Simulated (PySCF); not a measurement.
# C₃H₄BBr: core binding energies at several levels of theory

How much do the core binding energies of C₃H₄BBr (`CC#CBBr`) depend on the level of theory, and what does each level cost?

The runs use PySCF 2.14.0, with density-fitted response routines of our own; the level of theory stands in each step. All values are computed, except where a source is named. Atoms are numbered from 0 throughout.

### Step 1. Starting geometry

9 atoms, charge 0, multiplicity 1; geometry from: GFN2-xTB. The atoms were then displaced at random by about 0.01 Å, so the start is not that level's minimum.

Bonds of the start (Å): C0–C1 1.41, C1–C2 1.20, C2–B3 1.54, B3–Br4 1.85, C0–H5 1.12, C0–H6 1.08, C0–H7 1.09, B3–H8 1.16.

### Step 2. Relaxing the molecule at PBE0-D3(BJ)/def2-SVP

The job: settings as JSON, then the geometry in Å.

```
{"job": {"xc": "PBE0", "basis": "def2-SVP", "d3": "d3bj", "grid": 1, "shake": 0.01, "kind": "geom"}, "charge": 0, "multiplicity": 1}
C     -1.849960     0.183030     0.041090
C     -0.452710    -0.009120     0.061090
C      0.727090    -0.201820     0.074430
B      2.259550    -0.393260     0.090850
Br     3.354850     1.046600    -0.289010
H     -2.101360     1.269140     0.180430
H     -2.342740    -0.378730     0.820050
H     -2.248810    -0.101790    -0.934480
H      2.711880    -1.431200     0.349070
```

Launch:

```bash
$ OMP_NUM_THREADS=1 python probes_run.py task.json out
```

One launch serves the whole session: the jobs run in the order shown.

Standard output:

```text
step   0  E = -2714.81702453  max force = 0.076194
step   1  E = -2714.82351274  max force = 0.005168
step   2  E = -2714.82365471  max force = 0.001910
step   3  E = -2714.82367909  max force = 0.001404
step   4  E = -2714.82369757  max force = 0.000664
step   5  E = -2714.82370104  max force = 0.000365
optimisation converged
```

Wall time 26 s (1 thread of Arm Neoverse V1, shared host); peak memory 0.42 GiB.

Along the way:

| step | energy from step 0 (eV) | largest force component (eV/Å) |
| --- | --- | --- |
| 0 | 0.0000 | 3.9181 |
| 1 | -0.1766 | 0.2657 |
| 2 | -0.1804 | 0.0982 |
| 3 | -0.1811 | 0.0722 |
| 4 | -0.1816 | 0.0341 |
| 5 | -0.1817 | 0.0188 |

Close pairs (by a distance rule), those that changed most:

| bond | before (Å) | after (Å) | change (Å) |
| --- | --- | --- | --- |
| B3–Br4 | 1.849 | 1.911 | +0.062 |
| C2–B3 | 1.544 | 1.500 | -0.044 |
| B3–H8 | 1.161 | 1.204 | +0.042 |
| C0–C1 | 1.411 | 1.447 | +0.037 |
| C1–C2 | 1.196 | 1.222 | +0.027 |
| C0–H5 | 1.124 | 1.101 | -0.023 |
| C0–H6 | 1.079 | 1.101 | +0.022 |
| C0–H7 | 1.092 | 1.102 | +0.010 |

The end geometry stands in the next job.

| at the end point | value |
| --- | --- |
| point group (found at 0.08 Å tolerance) | C1 |
| rotational constants (GHz, main isotopes) | 18.012, 0.980, 0.935 |
| dipole moment (D) | 2.90 |

### Step 3. Core-electron binding energies: SCAN, X2C

The job: settings as JSON, then the geometry in Å.

```
{"job": {"kind": "xps"}, "charge": 0, "multiplicity": 1}
C     -1.340358     0.317341    -0.002558
C      0.087147     0.078777    -0.013289
C      1.294294    -0.113206    -0.028467
B      2.771607    -0.373904    -0.057039
Br     3.988270     1.030051    -0.503160
H     -1.568314     1.368231     0.233365
H     -1.849821    -0.327388     0.730246
H     -1.765511     0.096967    -0.995098
H      3.254329    -1.448498     0.189979
```

Level: delta-SCF UKS SCAN, pcX-2 on the ionised atom, pcseg-1 elsewhere, spin-free X2C.

Standard output:

```text
ground state, core basis on atom 0 (C), 134 functions
  cycle   1  E = -2740.10953781  |g| = 4.09e-01
  cycle   2  E = -2740.07848154  |g| = 5.11e-01
  cycle   3  E = -2740.14582635  |g| = 1.92e-01
  cycle   4  E = -2740.15507592  |g| = 5.48e-02
  cycle   5  E = -2740.15596338  |g| = 1.51e-02
  cycle   6  E = -2740.15603343  |g| = 3.51e-03
  cycle   7  E = -2740.15603549  |g| = 1.10e-03
  cycle   8  E = -2740.15603600  |g| = 3.10e-04
  E(ground) = -2740.30627534 Eh
hole in C 1s of atom 0
  cycle   1  E = -2728.86836184  |g| = 1.50e+00
  cycle   2  E = -2724.99993628  |g| = 2.82e+00
  cycle   3  E = -2728.63948016  |g| = 9.97e-01
  cycle   4  E = -2729.16402941  |g| = 6.98e-01
  cycle   5  E = -2729.32496503  |g| = 3.60e-01
  cycle   6  E = -2729.40934580  |g| = 1.57e-01
  cycle   7  E = -2729.42507779  |g| = 2.48e-02
  cycle   8  E = -2729.42540750  |g| = 1.15e-02
  cycle   9  E = -2729.42548887  |g| = 3.83e-03
  cycle  10  E = -2729.42550349  |g| = 2.20e-03
  cycle  11  E = -2729.42551625  |g| = 1.37e-03
  cycle  12  E = -2729.42552603  |g| = 8.19e-04
  cycle  13  E = -2729.42552851  |g| = 4.96e-04
  E(ion) = -2729.57471916 Eh   <S^2> = 0.7708   hole on atom = 1.000   binding energy = 292.021 eV
ground state, core basis on atom 1 (C), 134 functions
  cycle   1  E = -2740.16068856  |g| = 5.98e-02
  cycle   2  E = -2740.16038703  |g| = 4.09e-02
  cycle   3  E = -2740.15991373  |g| = 5.77e-02
  cycle   4  E = -2740.16076949  |g| = 1.24e-02
  cycle   5  E = -2740.16081242  |g| = 3.16e-04
  cycle   6  E = -2740.16081662  |g| = 1.38e-04
  E(ground) = -2740.31198180 Eh
hole in C 1s of atom 1
  cycle   1  E = -2728.88446897  |g| = 1.51e+00
  cycle   2  E = -2724.16299507  |g| = 2.71e+00
  cycle   3  E = -2728.97153025  |g| = 8.18e-01
  cycle   4  E = -2729.29736128  |g| = 5.85e-01
  cycle   5  E = -2729.38051340  |g| = 4.20e-01
  cycle   6  E = -2729.47120756  |g| = 4.29e-02
  cycle   7  E = -2729.47206981  |g| = 2.77e-02
  cycle   8  E = -2729.47275827  |g| = 1.48e-02
  cycle   9  E = -2729.47306892  |g| = 8.67e-03
  cycle  10  E = -2729.47328127  |g| = 5.23e-03
  cycle  11  E = -2729.47336809  |g| = 2.30e-03
  cycle  12  E = -2729.47337630  |g| = 1.28e-03
  cycle  13  E = -2729.47337813  |g| = 4.99e-04
  E(ion) = -2729.62259924 Eh   <S^2> = 0.8801   hole on atom = 1.000   binding energy = 290.873 eV
ground state, core basis on atom 2 (C), 134 functions
  cycle   1  E = -2740.16034967  |g| = 6.39e-02
  cycle   2  E = -2740.15863041  |g| = 8.61e-02
  cycle   3  E = -2740.15980079  |g| = 5.37e-02
  cycle   4  E = -2740.16057708  |g| = 9.81e-03
  cycle   5  E = -2740.16060841  |g| = 9.91e-04
  cycle   6  E = -2740.16060989  |g| = 2.46e-04
  E(ground) = -2740.31180758 Eh
hole in C 1s of atom 2
  cycle   1  E = -2728.92269394  |g| = 1.51e+00
  cycle   2  E = -2727.55019839  |g| = 2.11e+00
  cycle   3  E = -2729.24988026  |g| = 6.76e-01
  cycle   4  E = -2729.40372307  |g| = 4.14e-01
  cycle   5  E = -2729.49012593  |g| = 1.35e-01
  cycle   6  E = -2729.49972442  |g| = 5.69e-02
  cycle   7  E = -2729.50153034  |g| = 1.77e-02
  cycle   8  E = -2729.50186618  |g| = 9.78e-03
  cycle   9  E = -2729.50202882  |g| = 5.92e-03
  cycle  10  E = -2729.50216008  |g| = 2.93e-03
  cycle  11  E = -2729.50217886  |g| = 1.28e-03
  cycle  12  E = -2729.50217899  |g| = 3.97e-04
  E(ion) = -2729.65141024 Eh   <S^2> = 0.8339   hole on atom = 1.000   binding energy = 290.084 eV
ground state, core basis on atom 3 (B), 134 functions
  cycle   1  E = -2740.14889792  |g| = 5.56e-02
  cycle   2  E = -2740.14653769  |g| = 9.65e-02
  cycle   3  E = -2740.14888778  |g| = 3.72e-02
  cycle   4  E = -2740.14922045  |g| = 1.26e-02
  cycle   5  E = -2740.14927354  |g| = 1.19e-03
  cycle   6  E = -2740.14927392  |g| = 2.52e-04
  E(ground) = -2740.30163943 Eh
hole in B 1s of atom 3
  cycle   1  E = -2732.48581496  |g| = 1.17e+00
  cycle   2  E = -2730.66085511  |g| = 2.05e+00
  cycle   3  E = -2732.68180009  |g| = 5.93e-01
  cycle   4  E = -2732.72130346  |g| = 5.27e-01
  cycle   5  E = -2732.89437979  |g| = 1.75e-01
  cycle   6  E = -2732.91099336  |g| = 9.34e-02
  cycle   7  E = -2732.91804196  |g| = 3.33e-02
  cycle   8  E = -2732.91888321  |g| = 1.47e-02
  cycle   9  E = -2732.91909258  |g| = 1.03e-02
  cycle  10  E = -2732.91924360  |g| = 6.16e-03
  cycle  11  E = -2732.91930398  |g| = 2.60e-03
  cycle  12  E = -2732.91931204  |g| = 7.68e-04
  cycle  13  E = -2732.91931167  |g| = 2.56e-04
  E(ion) = -2733.06954064 Eh   <S^2> = 0.9139   hole on atom = 1.000   binding energy = 196.795 eV
```

Wall time 19 s (1 thread of Arm Neoverse V1, shared host); peak memory 0.42 GiB.

The holes in one table. −ε is the ground-state orbital energy:

| hole | stands for | environment | ΔSCF (eV) | −ε (eV) | ⟨S²⟩ |
| --- | --- | --- | --- | --- | --- |
| C1s on C0 | C0 | propargylic methyl carbon | 292.02 | 274.8 | 0.771 |
| C1s on C1 | C1 | alkyne carbon | 290.87 (doubtful) | 274.5 | 0.880 |
| C1s on C2 | C2 | alkyne carbon | 290.08 | 273.4 | 0.834 |
| B1s on B3 | B3 | boron bonded to C, Br, H | 196.80 (doubtful) | 181.6 | 0.914 |

Doubtful: the ion did not converge, its hole moved, or its ⟨S²⟩ is well above 0.75.

### Step 4. Core-electron binding energies: B3LYP, X2C

Settings changed since step 3:

```diff
@@ -1,2 +1,2 @@
-{"job": {"kind": "xps"}, "charge": 0, "multiplicity": 1}
+{"job": {"kind": "xps", "xc": "B3LYP"}, "charge": 0, "multiplicity": 1}
 C     -1.340358     0.317341    -0.002558
```

Method: delta-SCF UKS B3LYP, pcX-2 on the ionised atom, pcseg-1 elsewhere, spin-free X2C.

Standard output:

```text
ground state, core basis on atom 0 (C), 134 functions
  cycle   1  E = -2740.26126942  |g| = 3.57e-01
  cycle   2  E = -2740.24456231  |g| = 4.42e-01
  cycle   3  E = -2740.29090716  |g| = 1.57e-01
  cycle   4  E = -2740.29699795  |g| = 3.76e-02
  cycle   5  E = -2740.29739448  |g| = 9.26e-03
  cycle   6  E = -2740.29742282  |g| = 2.11e-03
  cycle   7  E = -2740.29742607  |g| = 5.04e-04
  cycle   8  E = -2740.29742512  |g| = 1.07e-04
  E(ground) = -2740.30093682 Eh
hole in C 1s of atom 0
  cycle   1  E = -2729.01526959  |g| = 1.51e+00
  cycle   2  E = -2727.85643338  |g| = 2.03e+00
  cycle   3  E = -2729.29329430  |g| = 6.78e-01
  cycle   4  E = -2729.41701703  |g| = 5.40e-01
  cycle   5  E = -2729.55844828  |g| = 9.41e-02
  cycle   6  E = -2729.56276321  |g| = 4.98e-02
  cycle   7  E = -2729.56432862  |g| = 6.81e-03
  cycle   8  E = -2729.56435673  |g| = 2.22e-03
  cycle   9  E = -2729.56436146  |g| = 9.17e-04
  cycle  10  E = -2729.56436370  |g| = 5.15e-04
  cycle  11  E = -2729.56436432  |g| = 1.88e-04
  E(ion) = -2729.56788864 Eh   <S^2> = 0.7593   hole on atom = 1.000   binding energy = 292.061 eV
ground state, core basis on atom 1 (C), 134 functions
  cycle   1  E = -2740.30197099  |g| = 4.50e-02
  cycle   2  E = -2740.30170256  |g| = 3.72e-02
  cycle   3  E = -2740.30173341  |g| = 3.57e-02
  cycle   4  E = -2740.30205457  |g| = 6.70e-03
  cycle   5  E = -2740.30206700  |g| = 3.56e-04
  E(ground) = -2740.30559209 Eh
hole in C 1s of atom 1
  cycle   1  E = -2729.03025756  |g| = 1.52e+00
  cycle   2  E = -2726.53533132  |g| = 2.37e+00
  cycle   3  E = -2729.37404973  |g| = 5.70e-01
  cycle   4  E = -2729.54335836  |g| = 3.12e-01
  cycle   5  E = -2729.57869295  |g| = 2.27e-01
  cycle   6  E = -2729.60643043  |g| = 3.79e-02
  cycle   7  E = -2729.60703173  |g| = 1.95e-02
  cycle   8  E = -2729.60728588  |g| = 4.50e-03
  cycle   9  E = -2729.60732388  |g| = 2.63e-03
  cycle  10  E = -2729.60735512  |g| = 1.21e-03
  cycle  11  E = -2729.60735918  |g| = 4.57e-04
  E(ion) = -2729.61089616 Eh   <S^2> = 0.7915   hole on atom = 1.000   binding energy = 291.017 eV
ground state, core basis on atom 2 (C), 134 functions
  cycle   1  E = -2740.30177810  |g| = 4.58e-02
  cycle   2  E = -2740.30121507  |g| = 5.14e-02
  cycle   3  E = -2740.30160387  |g| = 3.32e-02
  cycle   4  E = -2740.30188899  |g| = 3.73e-03
  cycle   5  E = -2740.30189112  |g| = 1.91e-04
  E(ground) = -2740.30542388 Eh
hole in C 1s of atom 2
  cycle   1  E = -2729.06724776  |g| = 1.52e+00
  cycle   2  E = -2728.01815803  |g| = 2.00e+00
  cycle   3  E = -2729.45045681  |g| = 6.16e-01
  cycle   4  E = -2729.57698818  |g| = 3.34e-01
  cycle   5  E = -2729.63375689  |g| = 7.21e-02
  cycle   6  E = -2729.63660642  |g| = 2.36e-02
  cycle   7  E = -2729.63693641  |g| = 6.55e-03
  cycle   8  E = -2729.63698556  |g| = 3.80e-03
  cycle   9  E = -2729.63701310  |g| = 1.80e-03
  cycle  10  E = -2729.63702622  |g| = 6.01e-04
  cycle  11  E = -2729.63702706  |g| = 2.01e-04
  E(ion) = -2729.64057241 Eh   <S^2> = 0.7783   hole on atom = 1.000   binding energy = 290.205 eV
ground state, core basis on atom 3 (B), 134 functions
  cycle   1  E = -2740.29259260  |g| = 3.41e-02
  cycle   2  E = -2740.29256719  |g| = 1.73e-02
  cycle   3  E = -2740.29261093  |g| = 1.22e-02
  cycle   4  E = -2740.29265171  |g| = 4.21e-03
  cycle   5  E = -2740.29265698  |g| = 6.70e-04
  cycle   6  E = -2740.29265613  |g| = 1.02e-04
  E(ground) = -2740.29631195 Eh
hole in B 1s of atom 3
  cycle   1  E = -2732.61314067  |g| = 1.17e+00
  cycle   2  E = -2731.13922520  |g| = 1.94e+00
  cycle   3  E = -2732.88929235  |g| = 5.04e-01
  cycle   4  E = -2732.95841721  |g| = 3.85e-01
  cycle   5  E = -2733.03975596  |g| = 1.20e-01
  cycle   6  E = -2733.04823120  |g| = 2.90e-02
  cycle   7  E = -2733.04879388  |g| = 1.53e-02
  cycle   8  E = -2733.04896965  |g| = 4.73e-03
  cycle   9  E = -2733.04901254  |g| = 2.43e-03
  cycle  10  E = -2733.04903997  |g| = 1.64e-03
  cycle  11  E = -2733.04905181  |g| = 5.62e-04
  cycle  12  E = -2733.04905458  |g| = 2.03e-04
  E(ion) = -2733.05273483 Eh   <S^2> = 0.7955   hole on atom = 1.000   binding energy = 197.108 eV
```

Run time: 28 s. Hardware: 1 thread of Arm Neoverse V1, shared host; peak memory 0.5 GiB.

Binding energies by hole, beside the orbital energy of the ground state; the difference holds orbital relaxation and, for a density functional, its self-interaction error:

| hole | stands for | environment | ΔSCF (eV) | −ε (eV) | ⟨S²⟩ |
| --- | --- | --- | --- | --- | --- |
| C1s on C0 | C0 | propargylic methyl carbon | 292.06 | 278.1 | 0.759 |
| C1s on C1 | C1 | alkyne carbon | 291.02 | 277.8 | 0.792 |
| C1s on C2 | C2 | alkyne carbon | 290.21 | 276.8 | 0.778 |
| B1s on B3 | B3 | boron bonded to C, Br, H | 197.11 | 185.3 | 0.795 |

### Step 5. Core holes by ΔSCF: PBE0, X2C

Settings changed since step 4:

```diff
@@ -1,2 +1,2 @@
-{"job": {"kind": "xps", "xc": "B3LYP"}, "charge": 0, "multiplicity": 1}
+{"job": {"kind": "xps", "xc": "PBE0"}, "charge": 0, "multiplicity": 1}
 C     -1.340358     0.317341    -0.002558
```

Method: delta-SCF UKS PBE0, pcX-2 on the ionised atom, pcseg-1 elsewhere, spin-free X2C.

Standard output:

```text
ground state, core basis on atom 0 (C), 134 functions
  cycle   1  E = -2739.74178954  |g| = 3.25e-01
  cycle   2  E = -2739.73199755  |g| = 3.87e-01
  cycle   3  E = -2739.76728188  |g| = 1.34e-01
  cycle   4  E = -2739.77168510  |g| = 3.47e-02
  cycle   5  E = -2739.77202884  |g| = 7.90e-03
  cycle   6  E = -2739.77204710  |g| = 1.61e-03
  cycle   7  E = -2739.77205032  |g| = 4.10e-04
  E(ground) = -2739.77479538 Eh
hole in C 1s of atom 0
  cycle   1  E = -2728.51123605  |g| = 1.51e+00
  cycle   2  E = -2728.06332674  |g| = 1.62e+00
  cycle   3  E = -2728.91729842  |g| = 5.28e-01
  cycle   4  E = -2728.97351402  |g| = 4.09e-01
  cycle   5  E = -2729.05846923  |g| = 3.53e-02
  cycle   6  E = -2729.05898338  |g| = 1.65e-02
  cycle   7  E = -2729.05915728  |g| = 3.32e-03
  cycle   8  E = -2729.05916647  |g| = 1.70e-03
  cycle   9  E = -2729.05916914  |g| = 6.79e-04
  cycle  10  E = -2729.05916982  |g| = 3.16e-04
  E(ion) = -2729.06192565 Eh   <S^2> = 0.7622   hole on atom = 1.000   binding energy = 291.512 eV
ground state, core basis on atom 1 (C), 134 functions
  cycle   1  E = -2739.77695516  |g| = 6.03e-02
  cycle   2  E = -2739.77683196  |g| = 2.83e-02
  cycle   3  E = -2739.77663584  |g| = 3.95e-02
  cycle   4  E = -2739.77702806  |g| = 6.85e-03
  cycle   5  E = -2739.77703753  |g| = 2.29e-04
  E(ground) = -2739.77980811 Eh
hole in C 1s of atom 1
  cycle   1  E = -2728.52282555  |g| = 1.52e+00
  cycle   2  E = -2726.26462893  |g| = 2.24e+00
  cycle   3  E = -2728.86575371  |g| = 5.74e-01
  cycle   4  E = -2729.06878867  |g| = 2.19e-01
  cycle   5  E = -2729.08137335  |g| = 1.84e-01
  cycle   6  E = -2729.09941432  |g| = 2.95e-02
  cycle   7  E = -2729.09987891  |g| = 1.60e-02
  cycle   8  E = -2729.10009816  |g| = 5.56e-03
  cycle   9  E = -2729.10018800  |g| = 3.49e-03
  cycle  10  E = -2729.10025272  |g| = 1.57e-03
  cycle  11  E = -2729.10025814  |g| = 5.17e-04
  cycle  12  E = -2729.10025885  |g| = 1.34e-04
  E(ion) = -2729.10303319 Eh   <S^2> = 0.8158   hole on atom = 1.000   binding energy = 290.530 eV
ground state, core basis on atom 2 (C), 134 functions
  cycle   1  E = -2739.77646800  |g| = 6.21e-02
  cycle   2  E = -2739.77582534  |g| = 5.55e-02
  cycle   3  E = -2739.77606035  |g| = 4.62e-02
  cycle   4  E = -2739.77661564  |g| = 1.69e-03
  cycle   5  E = -2739.77661902  |g| = 1.96e-04
  E(ground) = -2739.77937934 Eh
hole in C 1s of atom 2
  cycle   1  E = -2728.55991879  |g| = 1.52e+00
  cycle   2  E = -2727.70985264  |g| = 1.88e+00
  cycle   3  E = -2728.96119463  |g| = 5.92e-01
  cycle   4  E = -2729.08579302  |g| = 2.88e-01
  cycle   5  E = -2729.12782087  |g| = 5.99e-02
  cycle   6  E = -2729.12983905  |g| = 1.84e-02
  cycle   7  E = -2729.13007940  |g| = 6.49e-03
  cycle   8  E = -2729.13015951  |g| = 4.25e-03
  cycle   9  E = -2729.13020832  |g| = 2.32e-03
  cycle  10  E = -2729.13022843  |g| = 5.88e-04
  cycle  11  E = -2729.13022795  |g| = 1.98e-04
  E(ion) = -2729.13299498 Eh   <S^2> = 0.7925   hole on atom = 1.000   binding energy = 289.703 eV
ground state, core basis on atom 3 (B), 134 functions
  cycle   1  E = -2739.76704418  |g| = 4.72e-02
  cycle   2  E = -2739.76702727  |g| = 1.85e-02
  cycle   3  E = -2739.76707145  |g| = 1.39e-02
  cycle   4  E = -2739.76712682  |g| = 9.50e-04
  cycle   5  E = -2739.76712723  |g| = 3.98e-04
  E(ground) = -2739.77000004 Eh
hole in B 1s of atom 3
  cycle   1  E = -2732.10998188  |g| = 1.17e+00
  cycle   2  E = -2730.85212099  |g| = 1.81e+00
  cycle   3  E = -2732.39232830  |g| = 4.93e-01
  cycle   4  E = -2732.47846610  |g| = 3.34e-01
  cycle   5  E = -2732.53786092  |g| = 1.03e-01
  cycle   6  E = -2732.54393501  |g| = 2.23e-02
  cycle   7  E = -2732.54433041  |g| = 1.17e-02
  cycle   8  E = -2732.54448579  |g| = 5.94e-03
  cycle   9  E = -2732.54459088  |g| = 3.40e-03
  cycle  10  E = -2732.54467092  |g| = 2.17e-03
  cycle  11  E = -2732.54469253  |g| = 8.32e-04
  cycle  12  E = -2732.54469492  |g| = 3.78e-04
  E(ion) = -2732.54759522 Eh   <S^2> = 0.8350   hole on atom = 1.000   binding energy = 196.532 eV
```

Run time: 27 s. Hardware: 1 thread of Arm Neoverse V1, shared host; peak memory 0.53 GiB.

The holes in one table. −ε is the ground-state orbital energy:

| hole | stands for | environment | ΔSCF (eV) | −ε (eV) | ⟨S²⟩ |
| --- | --- | --- | --- | --- | --- |
| C1s on C0 | C0 | propargylic methyl carbon | 291.51 | 279.5 | 0.762 |
| C1s on C1 | C1 | alkyne carbon | 290.53 | 279.3 | 0.816 |
| C1s on C2 | C2 | alkyne carbon | 289.70 | 278.2 | 0.792 |
| B1s on B3 | B3 | boron bonded to C, Br, H | 196.53 | 186.3 | 0.835 |

[end of part 1 of 3]
